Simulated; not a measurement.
**MnSe: properties at the relaxed cell**

The task here is to estimate one member of a computed series from the others.

Computed with an electronic-structure code (DFT PBE, scalar-relativistic, plane waves, PAW, unless a step's input says otherwise).

1 further run of the same task is left out (set aside as unsound or not needed).

## The structure to begin with

It takes space group F-43m (No. 216, cubic). The conventional cell has a = 5.934 Å, b = 5.934 Å, c = 5.934 Å, α = 90.00°, β = 90.00°, γ = 90.00°. Mn (site symmetry -43m) has 4 Se at 2.57 Å as nearest neighbours. Se (site symmetry -43m) has 4 Mn at 2.57 Å as nearest neighbours.

As a file:

```cif
data_structure
_symmetry_space_group_name_H-M 'F-43m'
_symmetry_Int_Tables_number 216
_cell_length_a 5.9339
_cell_length_b 5.9339
_cell_length_c 5.9339
_cell_angle_alpha 90.000
_cell_angle_beta 90.000
_cell_angle_gamma 90.000
_cell_volume 208.94
loop_
_atom_site_label
_atom_site_type_symbol
_atom_site_symmetry_multiplicity
_atom_site_Wyckoff_symbol
_atom_site_fract_x
_atom_site_fract_y
_atom_site_fract_z
_atom_site_occupancy
Mn1 Mn 4 a 0.00000 0.00000 0.00000 1
Se1 Se 4 d 0.25000 0.25000 0.75000 1
```

This cell was relaxed beforehand with the same method: volume 26.12 Å³/atom, gap on the mesh none (metal), site moments up to 4.3 μB.

Set-up of the first run:

input.yaml

```yaml
crystal:
  lattice:
    - [0.0, 2.9669442143, 2.9669442143]
    - [2.9669442143, 0.0, 2.9669442143]
    - [2.9669442143, 2.9669442143, 0.0]
  atoms:
    - { symbol: Mn, position: [0.0, 0.0, 0.0], spin: 4.74 }
    - { symbol: Se, position: [0.25, 0.25, 0.25] }
basis:
  ecutwfc: 420
kpoints:
  mp_grid: { grid: [12, 12, 12] }
  band_path:
    path:
      - [[0.0, 0.0, 0.0], [-0.5, -0.5, 0.0], [-0.375, -0.375, 0.25]]
      - [[-0.375, 0.0, 0.375], [0.0, 0.0, 0.0], [0.0, 0.0, 0.5], [-0.5, -0.25, 0.25], [-0.5, -0.5, 0.0]]
    npoints: 14
hamiltonian:
  xc: pbe
scf:
  occupations: { method: gaussian, width: 0.1 }
  n_extra_bands: 6
output:
  forces: true
  stress: true
  eigenvalues: true
  populations: true
  dos: { projected: true, de: 0.02, nscf_kmesh: { grid: [18, 18, 18] } }
  bader: true
  write_density: true
  write_potential: true
  elf: true
  volumetric_format: npy
magnetization:
  spin_polarized: true
checkpoint:
  read: start.run
  write: ck
  compress: false
  write_wavefunctions: false
  write_every: 100000
```

Launch:

```
$ dft run input.yaml --threads 1 --pin off --max-ram 2560MiB --backend cpu --events-out ev --progress --plain --runs-dir out
```

Steps of the session up to this table: Electronic structure at the relaxed geometry; The cell as listed, for comparison; The cell scaled to 0.97 of its volume; Point at V/V0 = 1.03; Point at V/V0 = 0.94; Point at V/V0 = 1.06; The cell scaled to 0.91 of its volume; The cell scaled to 1.10 of its volume; Point at V/V0 = 0.88.

One table of the session follows, with a row left open; its other results are not shown here.

| volume (Å³/atom) | energy above the lowest point (meV/atom) | pressure (GPa) | gap on the mesh (eV) | largest moment (μB) |
| --- | --- | --- | --- | --- |
| 22.983 | 59.1 | 5.97 | 0.00 | 4.02 |
| 23.767 | 33.8 | 4.44 | 0.00 | 4.12 |
| 24.550 | 15.2 | 2.96 | 0.00 | 4.20 |
| 25.334 | 3.9 | 1.45 | 0.00 | 4.26 |
| 26.117 | 0.0 | 0.00 | 0.00 | 4.31 |
| 26.901 | 3.1 | -1.35 | 0.17 | 4.34 |
| 27.684 | ? | ? | ? | ? |
| 28.729 | 33.8 | -3.91 | 0.29 | 4.40 |

**Question.** Estimate the row for volume (Å³/atom) = 27.684.

Worked estimate for «energy above the lowest point (meV/atom)». A straight line through the neighbours (26.901, 3.1) and (28.729, 33.8) gives 3.1 + (33.8 − 3.1) × (27.684 − 26.901) / (28.729 − 26.901) = 16.2; a parabola fitted to 3 rows on both sides gives 12.2.

**Answer.** energy above the lowest point (meV/atom): 12.6; pressure (GPa): -2.56; gap on the mesh (eV): 0.30; largest moment (μB): 4.37. In «energy above the lowest point (meV/atom)» the line misses by +3.6 and the parabola by -0.4.

Caveats from the session: The projections leave out shells that the potentials don't hold, such as empty d states. With one magnetic atom in the cell only ferromagnetic order fits, and no U was applied, so an antiferromagnetic state was not tested. Without a U such compounds often come out metallic though many are antiferromagnetic insulators. Warnings in the runs' records: stability check not made.

Cost: 10 of the runs behind this (inputs of 2 atoms) needed 24 to 71 s of wall time each (median 27 s), on one thread of Arm Neoverse V2 (where recorded). For example: PBE single point (8 runs), 24 to 29 s each; PBE cell relaxation, 65 s. This isn't a like-for-like benchmark. Some hosts were shared, so the times are rough. The program was a development build.
